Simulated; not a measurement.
# LaPt2 (element-swapped structure): how the settings move a single-point run

How sensitive is a single-point run of LaPt2 (element-swapped structure) to its settings? A reference run comes first, then four runs with altered input.

Computed with an electronic-structure code (reference: DFT r2SCAN, plane waves, PAW, scalar-relativistic, no spin polarisation, unless a step's input says otherwise).

## 1. The system as given

It takes space group Fd-3m (No. 227, cubic). The conventional cell has a = 7.523 Å, b = 7.523 Å, c = 7.523 Å, α = 90.00°, β = 90.00°, γ = 90.00°. Around Pt (site symmetry -3m) lie 6 Pt at 2.66 Å. Around La (site symmetry -43m) lie 12 Pt at 3.12 Å and 4 La at 3.26 Å.

Structure file:

```xyz
6
Lattice="0.0000 3.7613 3.7613 3.7613 0.0000 3.7613 3.7613 3.7613 0.0000" Properties=species:S:1:pos:R:3 pbc="T T T"
Pt    4.7017    4.7017    4.7017
Pt    4.7017    2.8210    2.8210
Pt    2.8210    2.8210    4.7017
Pt    2.8210    4.7017    2.8210
La    0.0000    0.0000    0.0000
La    1.8807    1.8807    1.8807
```

## 2. Baseline

Input file input.yaml:

```yaml
crystal:
  lattice:
    - [0.0, 3.761324, 3.761324]
    - [3.761324, 0.0, 3.761324]
    - [3.761324, 3.761324, 0.0]
  atoms:
    - { symbol: Pt, position: [0.625, 0.625, 0.625] }
    - { symbol: Pt, position: [0.125, 0.625, 0.625] }
    - { symbol: Pt, position: [0.625, 0.625, 0.125] }
    - { symbol: Pt, position: [0.625, 0.125, 0.625] }
    - { symbol: La, position: [0.0, 0.0, 0.0] }
    - { symbol: La, position: [0.25, 0.25, 0.25] }
  symmetry: { tolerance: 0.0003 }
kpoints:
  mp_grid: { grid: [4, 4, 4], shift: [0, 0, 0] }
magnetization:
  spin_polarized: false
scf:
  occupations: { method: gaussian, width: 0.0629 }
hamiltonian:
  pseudopotentials: { kind: paw }
  xc: r2scan
basis:
  ecutwfc: 500
output:
  forces: true
  stress: true
  eigenvalues: true
```

Launch:

```sh
$ dft run input.yaml --threads 1 --pin off --max-ram 2560MiB --backend cpu --events-out ev --progress --plain --runs-dir out
```

## 3. Changed: preconditioner none

input.yaml: that of step 2 with these lines changed.

```diff
@@ -19,2 +19,3 @@
   occupations: { method: gaussian, width: 0.0629 }
+  mixing: { preconditioner: none }
 hamiltonian:
@@ -28 +29,5 @@
   eigenvalues: true
+  write_density: true
+  write_potential: true
+  elf: true
+  volumetric_format: npy
```

## 4. Changed: xc pbesol, dispersion d3bjatm

input.yaml: that of step 2 with these lines changed.

```diff
@@ -21,3 +21,4 @@
   pseudopotentials: { kind: paw }
-  xc: r2scan
+  xc: pbesol
+  dispersion: d3bjatm
 basis:
@@ -28 +29,5 @@
   eigenvalues: true
+  write_density: true
+  write_potential: true
+  elf: true
+  volumetric_format: npy
```

## 5. A run with other settings

input.yaml: that of step 2 with these lines changed.

```diff
@@ -19,2 +19,3 @@
   occupations: { method: gaussian, width: 0.0629 }
+  convergence: { dr2_threshold: 0.0001 }
 hamiltonian:
```

## 7. Variant: dr2_threshold 1.0e-06

input.yaml: that of step 2 with these lines changed.

```diff
@@ -19,2 +19,3 @@
   occupations: { method: gaussian, width: 0.0629 }
+  convergence: { dr2_threshold: 1.0e-06 }
 hamiltonian:
```

(Steps that only read results are left out.)

Q: Predict the outcome of this session. Wanted: for each run, ending; energy change; pressure; gap; force.

As calculated:

| run | ending | energy change | pressure (GPa) | gap (eV) | force (eV/Å) | cycles | time |
| --- | --- | --- | --- | --- | --- | --- | --- |
| reference | converged | 0 | 23.1 | 0.00 | 0.00 | 8 | 4.7 s |
| 1: preconditioner none | converged | 0.0 meV/atom | 23.1 | 0.00 | 0.00 | 8 | 5.8 s |
| 2: xc pbesol, dispersion d3bjatm | converged | not comparable | 11.5 | 0.00 | 0.00 | 7 | 4 s |
| 3: dr2_threshold 0.0001 | converged | 0.0 meV/atom | 23.1 | 0.00 | 0.00 | 6 | 5.1 s |
| 4: dr2_threshold 1.0e-06 | converged | 0.0 meV/atom | 23.1 | 0.00 | 0.00 | 6 | 4.5 s |

Times don't compare one to one where runs were asked for different outputs or read a saved state (see the inputs); cycles may leave out searches for a lower state.

Residual by cycle in the longest SCF loop of each run; runs are numbered as in the table. The quantity is the density residual dr2, in eV.

| cycle | reference | run 1 | run 2 | run 3 | run 4 |
| --- | --- | --- | --- | --- | --- |
| 1 | 0.75 | 0.75 | 0.174 | 0.75 | 0.75 |
| 2 | 0.0497 | 2.18 | 0.00966 | 0.0497 | 0.0497 |
| 3 | 0.012 | 0.00986 | 6.5e-4 | 0.012 | 0.012 |
| 4 | 3.6e-4 | 0.00352 | 1.0e-4 | 3.6e-4 | 3.6e-4 |
| 5 | 5.9e-5 | 1.3e-4 | 3.1e-6 | 5.9e-5 | 5.9e-5 |
| 6 | 9.7e-7 | 5.0e-6 | 6.7e-8 | 9.7e-7 | 9.8e-7 |
| 7 | 1.3e-7 | 9.2e-7 | 4.3e-9 | - | - |
| 8 | 6.0e-9 | 2.9e-8 | - | - | - |

Of the converged runs whose energies compare with the reference's, none moves it noticeably. The structure is not at rest: the sound run finds 23 GPa, so these are no properties of the relaxed crystal. 

Caveats on the reference run: it is run without spin, though an odd electron count or open d shells could carry moments; its mesh is coarse for a cell with so small a gap or none; the structure is made up and not relaxed.

Time and hardware: 5 timed runs behind this (inputs of 6 atoms) needed 4 to 5.8 s of wall time each (median 4.7 s), on one thread of Intel Xeon 6975P-C (Granite Rapids). The hosts were shared, and the program was a development build.
